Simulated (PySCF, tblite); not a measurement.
**C₆H₁₁GeN: geometry, infrared bands and NMR shifts**

Wanted: the infrared bands and NMR shifts of C₆H₁₁GeN (`C#C[C@@H]1N[C@@H](CC)[GeH2]1`), by calculation.

The runs use tblite 0.8.0 and PySCF 2.14.0, with density-fitted response routines of our own; the level of theory stands in each step. All values are computed, except where a source is named. Atoms count from 0, in the outputs and in this text.

## (1) Starting geometry

19 atoms, charge 0, multiplicity 1; geometry from: force field or distance geometry start.

Bonds of the start (Å): C0–C1 1.21, C1–C2 1.46, C2–N3 1.48, N3–C4 1.48, C4–C5 1.54, C5–C6 1.53, C4–Ge7 1.94, Ge7–C2 1.94, C0–H8 1.05, C2–H9 1.11, N3–H10 1.05, C4–H11 1.11, C5–H12 1.11, C5–H13 1.11, C6–H14 1.12, C6–H15 1.09, C6–H16 1.11, Ge7–H17 1.56, Ge7–H18 1.55.

## (2) Optimising the geometry with GFN2-xTB

Job settings and geometry (Å):

```
{"job": {"kind": "relax", "xc": "GFN2-xTB", "basis": "xTB"}, "charge": 0, "multiplicity": 1}
C      3.868300     0.717900     0.012100
C      2.806300     0.133100    -0.054900
C      1.545500    -0.595300    -0.113000
N      0.507500     0.253400    -0.744800
C     -0.345000     0.334000     0.466500
C     -1.756200    -0.256400     0.263500
C     -2.611700     0.631600    -0.636000
Ge     0.742300    -0.757600     1.644200
H      4.784900     1.237500     0.065500
H      1.644400    -1.577000    -0.618700
H      0.040100    -0.319600    -1.487800
H     -0.385000     1.378700     0.834600
H     -1.692600    -1.275900    -0.158500
H     -2.242300    -0.337700     1.255200
H     -2.713700     1.652800    -0.191100
H     -2.169100     0.711100    -1.633400
H     -3.624600     0.187800    -0.724300
H      0.128500    -2.171000     1.896200
H      1.462700     0.061700     2.741300
```

The run is started by

```console
$ OMP_NUM_THREADS=1 python probes_run.py task.json out
```

The driver reads the jobs from task.json and runs them one after another.

**Question.** This job is followed by: GFN2-xTB harmonic vibrations, gas phase; GIAO PBE0/pcSseg-1 NMR shielding, non-relativistic, gas phase. Predict these results of the whole session: strongest single infrared mode (GFN2-xTB); zero-point energy (GFN2-xTB); 13C shifts against TMS (PBE0/pcSseg-1); 1H shifts against TMS (PBE0/pcSseg-1, means over atoms taken as alike); 15N shifts against NH3 (PBE0/pcSseg-1); 73Ge shifts against GeMe4 (PBE0/pcSseg-1).

**Answer**, as computed:

| quantity | value |
| --- | --- |
| strongest single infrared mode (GFN2-xTB) | 1966 cm⁻¹, 511 km/mol |
| zero-point energy (GFN2-xTB) | 92.0 kcal/mol |
| 13C shifts against TMS (PBE0/pcSseg-1) | 90.1, 79.8, 64.0, 47.8, 27.9, 13.1 ppm |
| 1H shifts against TMS (PBE0/pcSseg-1, means over atoms taken as alike) | 5.00, 4.95, 4.74, 3.41, 2.01, 2.01, 1.42, 1.26, 1.00 ppm |
| 15N shifts against NH3 (PBE0/pcSseg-1) | 57.4 ppm |
| 73Ge shifts against GeMe4 (PBE0/pcSseg-1) | -97 ppm |

What this shows: Relaxing lowered the energy by 0.712 eV in 119 steps; the close pair that moved most is C2–Ge7, from 1.939 to 2.021 Å. All 51 modes are real, so the xTB geometry is a minimum. The strongest single mode, at 1966 cm⁻¹, moves mainly H18. Unscaled tight-binding wavenumbers are off by several per cent, some by more. Its intensities can rank the bands wrongly. At PBE0/pcSseg-1: Shielding is most anisotropic at C1 (span 309 ppm, paramagnetic term -155 ppm). Spin-orbit coupling is left out, which matters for shieldings and couplings at and beside the heavy atoms.

Wall-clock with 19 atoms in the input: PBE0/pcSseg-1 NMR shielding in PySCF, 41 s, on one thread of Arm Neoverse V2. The hosts were shared, so the times are rough.
